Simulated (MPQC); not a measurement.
# [Te2]2− ([Te2]2-) at 4 levels

Aim: a comparison of 4 runs (HF/STO-3G, HF/3-21G, BLYP/3-21G, PBE0/3-21G) of [Te2]2− ([Te2]2-). 

Program for the calculation: MPQC 2.3.1.

### 1 Starting point

The species is [Te2]2− (2 atoms), meant as a singlet with charge -2. The shape comes from GFN2-xTB, which is rough for such elements, and wasn't checked as a minimum.

Bond lengths: Te1–Te2 2.847 Å.

### 2 Energy and gradient at HF/STO-3G (run 1)

Contents of input.in:

```
molecule<Molecule>: (
  symmetry = c1
  unit = bohr
  { atoms geometry } = {
    Te [ 1.97943142 0.67300706 1.69311902 ]
    Te [ -1.97943142 -0.67300706 -1.69311902 ]
  }
)
basis<GaussianBasisSet>: (
  name = "STO-3G"
  molecule = $:molecule
  basisdir = "."
  puream = yes
)
mpqc: (
  checkpoint = no
  savestate = no
  restart = no
  do_energy = yes
  do_gradient = yes
  optimize = no
  mole<CLHF>: (
    molecule = $:molecule
    basis = $:basis
    total_charge = -2
    memory = 1000000000
    print_evals = yes
    maxiter = 120
    value_accuracy = 1e-08
  )
)
```

The basis set STO-3G is read from a file made from the Basis Set Exchange's data (not shown).

On the command line:

```bash
mpqc -o input.out input.in
```

What it wrote:

```text
MPQC: Massively Parallel Quantum Chemistry
[...]
  CLSCF::init: total charge = -2
[...]
  nbasis = 54
[...]
  iter     1 energy = -13093.4845933898 delta = 5.02982e-01
[...]
  LUMO is    54   A =   0.696916
  total scf energy = -13093.9254979392
[...]
Value of the MolecularEnergy: -13093.9254979392
  Gradient of the MolecularEnergy:
      1    0.0068587786
      2    0.0023319860
      3    0.0058666991
      4   -0.0068587786
      5   -0.0023319860
      6   -0.0058666991
  Function Parameters:
    value_accuracy    = 3.904587e-09 (1.000000e-08) (computed)
    gradient_accuracy = 3.904587e-07 (1.000000e-06) (computed)
    hessian_accuracy  = 0.000000e+00 (1.000000e-04)
[...]
      symmetry = c1
[...]
```

It took 1.8 s on 1 thread of Arm Neoverse V1, shared host.

### 3 Energy and forces at HF/3-21G (run 2)

Contents of input.in:

```
molecule<Molecule>: (
   symmetry = c1
   unit = bohr
   { atoms geometry } = {
      Te [ 1.97943142 0.67300706 1.69311902 ]
      Te [ -1.97943142 -0.67300706 -1.69311902 ]
   }
)
basis<GaussianBasisSet>: (
   name = "3-21G"
   molecule = $:molecule
   basisdir = "."
   puream = yes
)
mpqc: (
   checkpoint = no
   savestate = no
   restart = no
   do_energy = yes
   do_gradient = yes
   optimize = no
   mole<CLHF>: (
      molecule = $:molecule
      basis = $:basis
      total_charge = -2
      memory = 1000000000
      print_evals = yes
      maxiter = 120
      value_accuracy = 1e-08
   )
)
```

The basis set 3-21G is read from a file made from the Basis Set Exchange's data (not shown).

On the command line:

```bash
mpqc input.in > input.out
```

What it wrote:

```text
MPQC: Massively Parallel Quantum Chemistry
[...]
  CLSCF::init: total charge = -2
[...]
  nbasis = 62
[...]
  iter     1 energy = -13162.0330264351 delta = 4.27896e-01
[...]
  LUMO is    54   A =   0.416229
  total scf energy = -13165.3541248884
[...]
Value of the MolecularEnergy: -13165.3541248884
  Gradient of the MolecularEnergy:
      1   -0.0176077829
      2   -0.0059866495
      3   -0.0150609270
      4    0.0176077829
      5    0.0059866495
      6    0.0150609270
  Function Parameters:
    value_accuracy    = 8.974230e-09 (1.000000e-08) (computed)
    gradient_accuracy = 8.974230e-07 (1.000000e-06) (computed)
    hessian_accuracy  = 0.000000e+00 (1.000000e-04)
[...]
      symmetry = c1
[...]
```

Run time: 3.6 s. Hardware: 1 thread of Arm Neoverse V1, shared host; peak memory 0.11 GiB.

Run 3 isn't shown in full; the table further down has it.

### 4 Energy and forces at PBE0/3-21G (run 4)

Contents of input.in:

```
% emacs should use -*- KeyVal -*- mode
molecule<Molecule>: (
   symmetry = c1
   unit = bohr
   { atoms geometry } = {
      Te [ 1.97943142     0.67300706     1.69311902 ]
      Te [ -1.97943142    -0.67300706    -1.69311902 ]
   }
)
basis<GaussianBasisSet>: (
   name = "3-21G"
   molecule = $:molecule
   basisdir = "."
   puream = yes
)
mpqc: (
   checkpoint = no
   savestate = no
   restart = no
   do_energy = yes
   do_gradient = yes
   optimize = no
   mole<CLKS>: (
      molecule = $:molecule
      basis = $:basis
      total_charge = -2
      memory = 1000000000
      print_evals = yes
      maxiter = 120
      value_accuracy = 1e-08
      functional<SumDenFunctional>: (
         a0 = 0.25
         coefs = [ 0.75 1 ]
         funcs: [ <PBEXFunctional>: () <PBECFunctional>: () ]
      )
      integrator<RadialAngularIntegrator>: ( grid = xfine )
   )
)
```

The basis set 3-21G is read from a file made from the Basis Set Exchange's data (not shown).

On the command line:

```bash
mpqc input.in > input.out
```

What it wrote:

```text
MPQC: Massively Parallel Quantum Chemistry
[...]
  CLSCF::init: total charge = -2
[...]
  nbasis = 62
[...]
  WARNING: BeckeIntegrationWeight usually uses the atomic maximum
           probability radius, however this is not available for
[...]
  Integrated electron density error = -0.000204548344
  iter     1 energy = -13166.8601985230 delta = 4.27896e-01
[...]
  Integrated electron density error = 0.000000204573
  iter     8 energy = -13169.8726124024 delta = 2.83943e-07
  Integrated electron density error = 0.000000204574
  iter     9 energy = -13169.8726124024 delta = 4.80197e-08
  Integrated electron density error = 0.000000204572
  iter    10 energy = -13169.8726124024 delta = 1.00213e-08
[...]
  LUMO is    54   A =   0.311354
  total scf energy = -13169.8726124024
[...]
  Integrated electron density error = 0.000000202449
  Total Gradient:
[...]
Value of the MolecularEnergy: -13169.8726124024
  Gradient of the MolecularEnergy:
      1   -0.0151554259
      2   -0.0051757734
      3   -0.0129483233
      4    0.0151554259
      5    0.0051757734
      6    0.0129483233
  Closed Shell Kohn-Sham (CLKS) Parameters:
    Function Parameters:
      value_accuracy    = 3.242805e-09 (1.000000e-08) (computed)
      gradient_accuracy = 3.242805e-07 (1.000000e-06) (computed)
      hessian_accuracy  = 0.000000e+00 (1.000000e-04)
[...]
        symmetry = c1
[...]
```

Run time: 22 s. Hardware: 1 thread of Arm Neoverse V1, shared host; peak memory 0.12 GiB.

### 5 All runs side by side

```csv
run,level,integration grid,energy (Eh),HOMO energy (eV),LUMO energy (eV),HOMO–LUMO gap (eV),wall time
1,HF/STO-3G,–,-13093.925498,8.00,18.96,10.96,1.8 s
2,HF/3-21G,–,-13165.354125,3.23,11.33,8.10,3.6 s
3,BLYP/3-21G,xfine,-13170.659073,6.62,8.14,1.52,21 s
4,PBE0/3-21G,xfine,-13169.872612,5.27,8.47,3.20,22 s
```

### 6 What came out

```
                                                    quantity            value
                                         run 4: total energy  -13169.87261 Eh
                                          run 4: HOMO energy          5.27 eV
                                          run 4: LUMO energy          8.47 eV
run 4: HOMO–LUMO gap (to an unbound level, set by the basis)          3.20 eV
                             run 4: largest force on an atom       1.059 eV/Å
```

The HOMO–LUMO gap runs from 1.52 eV (BLYP/3-21G) to 10.96 eV (HF/STO-3G). The two ends differ in method and basis. The empty levels of an anion lie above zero and hang on the basis. Totals of different functionals can't be ranked against each other. In runs 1, 2, 3, 4 the HOMO lies above zero, so the outermost electron may be held by the basis alone. In run 1 the basis is minimal, so the values are rough. In runs 1, 2, 3, 4 relativity is left out where basis or elements ask for it. All runs together took 48 s, the longest 22 s.
